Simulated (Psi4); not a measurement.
# BCl2F (dichlorofluoroborane): MP2/def2-TZVP (density fitting for correlation, ints tolerance 1e-12, sweep point 6)

What is the vertical electron affinity of BCl2F (dichlorofluoroborane) at MP2/def2-TZVP (density fitting for correlation, ints tolerance 1e-12, sweep point 6)? Input form: a Python script.

The results are computed with Psi4 1.11.

4 further runs of the same task are left out: 4 set aside as unsound or not needed.

## Step 1: Starting point

The species is BCl2F (4 atoms), meant as a singlet with charge 0. SMILES: `FB(Cl)Cl`. The coordinates come from a PBE0-D4/def2-TZVP relaxation.

Bond lengths: F1–B2 1.310 Å, B2–Cl3 1.739 Å, B2–Cl4 1.739 Å. Angles: F1–B2–Cl3 119.3°, F1–B2–Cl4 119.3°, Cl3–B2–Cl4 121.5°.

## Step 2: The energy at MP2/def2-TZVP (density fitting for correlation, ints tolerance 1e-12, sweep point 6)

The input, calc.py:

```python
import psi4

psi4.set_memory(1600000000)
psi4.set_num_threads(1)
psi4.core.set_output_file('run.log', False)

geom = psi4.geometry("""
F      0.114370    -1.165320    -0.781190
B      0.007910    -0.080610    -0.054040
Cl    -1.549540     0.373780     0.571420
Cl     1.427260     0.872140     0.263810
symmetry c1
""")

psi4.set_options({
    'basis': 'def2-TZVP',
    'reference': 'rhf',
    'puream': True,
    'scf_type': 'direct',
    'num_frozen_docc': 12,
    'ints_tolerance': 1e-12,
    'maxiter': 60,
})

E = psi4.energy("mp2")
print(f'total energy {E:.8f} hartree = {E * 27.211386:.5f} eV')
```

Started as:

```console
$ python calc.py
```

run.log, cut to the lines that bear on the results:

```text
[...]
  Running in c1 symmetry.
[...]
  Nuclear repulsion =  181.669072785720459
[...]
  Multiplicity = 1
[...]
  Nalpha       = 24
  Nbeta        = 24
[...]
    Number of basis functions: 136
[...]
   @DF-RHF iter   1: -1043.30076542542088   -4.44207e-01   2.77581e-03 ADIIS/DIIS
[...]
   @RHF iter  17: -1043.34873929537957   -6.59384e-12   6.65775e-09 DIIS
[...]
    Orbital Energies [Eh]
    ---------------------
    Doubly Occupied:
       1A   -104.857588     2A   -104.857588     3A    -26.338960
       4A    -10.587809     5A    -10.587799     6A     -8.054581
       7A     -8.054580     8A     -8.053439     9A     -8.053438
      10A     -8.053266    11A     -8.053264    12A     -7.775312
      13A     -1.658084    14A     -1.160227    15A     -1.122762
      16A     -0.818222    17A     -0.735745    18A     -0.717868
      19A     -0.664481    20A     -0.564327    21A     -0.525303
      22A     -0.512718    23A     -0.485790    24A     -0.472046
[...]
  @RHF Final Energy: -1043.34873929537957
   => Energetics <=
    Nuclear Repulsion Energy =            181.6690727857204593
    One-Electron Energy =               -1804.5052256118156038
    Two-Electron Energy =                 579.4874135307156848
    Total Energy =                      -1043.3487392953795734
[...]
 Multipole Moments:
 ------------------------------------------------------------------------------------
     Multipole            Electronic (a.u.)      Nuclear  (a.u.)        Total (a.u.)
 ------------------------------------------------------------------------------------
 L = 1.  Multiply by 2.5417464519 to convert [e a0] to [Debye]
 Dipole X            :          0.0675043           -0.0786930           -0.0111886
 Dipole Y            :         -0.6878300            0.8018151            0.1139851
 Dipole Z            :         -0.4611064            0.5375133            0.0764070
 Magnitude           :                                                    0.1376801
[...]
```

On the terminal:

```text
total energy -1044.05916252 hartree = -28410.29688 eV
```

Run time: 17 s. Hardware: 1 thread of Intel Xeon at 2.70GHz, shared host; peak memory 0.26 GiB.

## Step 3: The doublet anion, same level

The input, run.py:

```python
import psi4

psi4.set_memory(1600000000)
psi4.set_num_threads(1)
psi4.set_output_file('bcl2f.out', False)

molecule = psi4.geometry("""
-1 2
F      0.114370    -1.165320    -0.781190
B      0.007910    -0.080610    -0.054040
Cl    -1.549540     0.373780     0.571420
Cl     1.427260     0.872140     0.263810
symmetry c1
""")

psi4.set_options({
    'basis': 'def2-TZVP',
    'reference': 'uhf',
    'puream': True,
    'scf_type': 'direct',
    'num_frozen_docc': 12,
    'ints_tolerance': 1e-12,
    'maxiter': 100,
})

e_tot, wfn = psi4.energy("mp2", return_wfn=True)
print('E =', round(e_tot, 9))
```

Started as:

```console
$ python run.py
```

bcl2f.out, cut to the lines that bear on the results:

```text
[...]
  Running in c1 symmetry.
[...]
  Nuclear repulsion =  181.669072785720459
[...]
  Multiplicity = 2
[...]
  Nalpha       = 25
  Nbeta        = 24
[...]
    Number of basis functions: 136
[...]
   @DF-UHF iter   1: -1043.20907185685633   -3.52513e-01   3.05281e-03 DIIS/ADIIS
[...]
   @UHF iter  21: -1043.27856865644458   -3.86535e-12   4.53701e-09 DIIS
[...]
   @S^2 Observed:                7.647441923E-01
[...]
    Orbital Energies [Eh]
    ---------------------
    Alpha Occupied:
       1A   -104.611011     2A   -104.611011     3A    -26.066276
       4A    -10.341005     5A    -10.340997     6A     -7.808408
       7A     -7.808405     8A     -7.807203     9A     -7.807202
      10A     -7.806810    11A     -7.806810    12A     -7.426905
      13A     -1.395369    14A     -0.913318    15A     -0.876522
      16A     -0.561791    17A     -0.490214    18A     -0.476584
      19A     -0.423060    20A     -0.313962    21A     -0.311288
      22A     -0.276353    23A     -0.266672    24A     -0.237077
      25A      0.029539
    Alpha Virtual:
[...]
  @UHF Final Energy: -1043.27856865644458
   => Energetics <=
    Nuclear Repulsion Energy =            181.6690727857204593
    One-Electron Energy =               -1816.5583021207760339
    Two-Electron Energy =                 591.6106606786109978
    Total Energy =                      -1043.2785686564443495
  UHF NO Occupations:
  HONO-2 :   23  A 1.9985806
  HONO-1 :   24  A 1.9959050
[...]
 Multipole Moments:
 ------------------------------------------------------------------------------------
     Multipole            Electronic (a.u.)      Nuclear  (a.u.)        Total (a.u.)
 ------------------------------------------------------------------------------------
 L = 1.  Multiply by 2.5417464519 to convert [e a0] to [Debye]
 Dipole X            :          0.0679864           -0.0786930           -0.0107066
 Dipole Y            :         -0.6927042            0.8018151            0.1091110
 Dipole Z            :         -0.4643431            0.5375133            0.0731702
 Magnitude           :                                                    0.1318094
[...]
```

On the terminal:

```text
E = -1044.003559064
```

Wall time 22 s (1 thread of Intel Xeon at 2.70GHz, shared host); peak memory 0.26 GiB.

## Step 4: Outcome

Level: MP2/def2-TZVP (density fitting for correlation, ints tolerance 1e-12, sweep point 6), 12 core orbitals frozen.

```
                                                                 quantity           value
                                              singlet BCl2F: total energy  -1044.05916 Eh
                       singlet BCl2F: HOMO energy (Hartree–Fock orbitals)       -12.85 eV
                       singlet BCl2F: LUMO energy (Hartree–Fock orbitals)         2.87 eV
                     singlet BCl2F: HOMO–LUMO gap (Hartree–Fock orbitals)        15.72 eV
              singlet BCl2F: correlation energy (12 core orbitals frozen)      -710.4 mEh
                                              doublet anion: total energy  -1044.00356 Eh
doublet anion: HOMO energy (Hartree–Fock orbitals) (highest over α and β)         0.80 eV
 doublet anion: LUMO energy (Hartree–Fock orbitals) (lowest over α and β)         8.27 eV
              doublet anion: correlation energy (12 core orbitals frozen)      -725.0 mEh
                         doublet anion: ⟨S²⟩ of the reference determinant           0.765
                        vertical electron affinity (to the doublet anion)       -1.513 eV
```

The anion lies 1.51 eV (35 kcal/mol) above the neutral: the electron isn't bound at this level, and such a value depends on the basis. Without diffuse functions anions come out too high. The HOMO (doublet anion) lies at positive energy, 0.80 eV: the electron is unbound at this level or held by a compact basis; values depend on the basis.
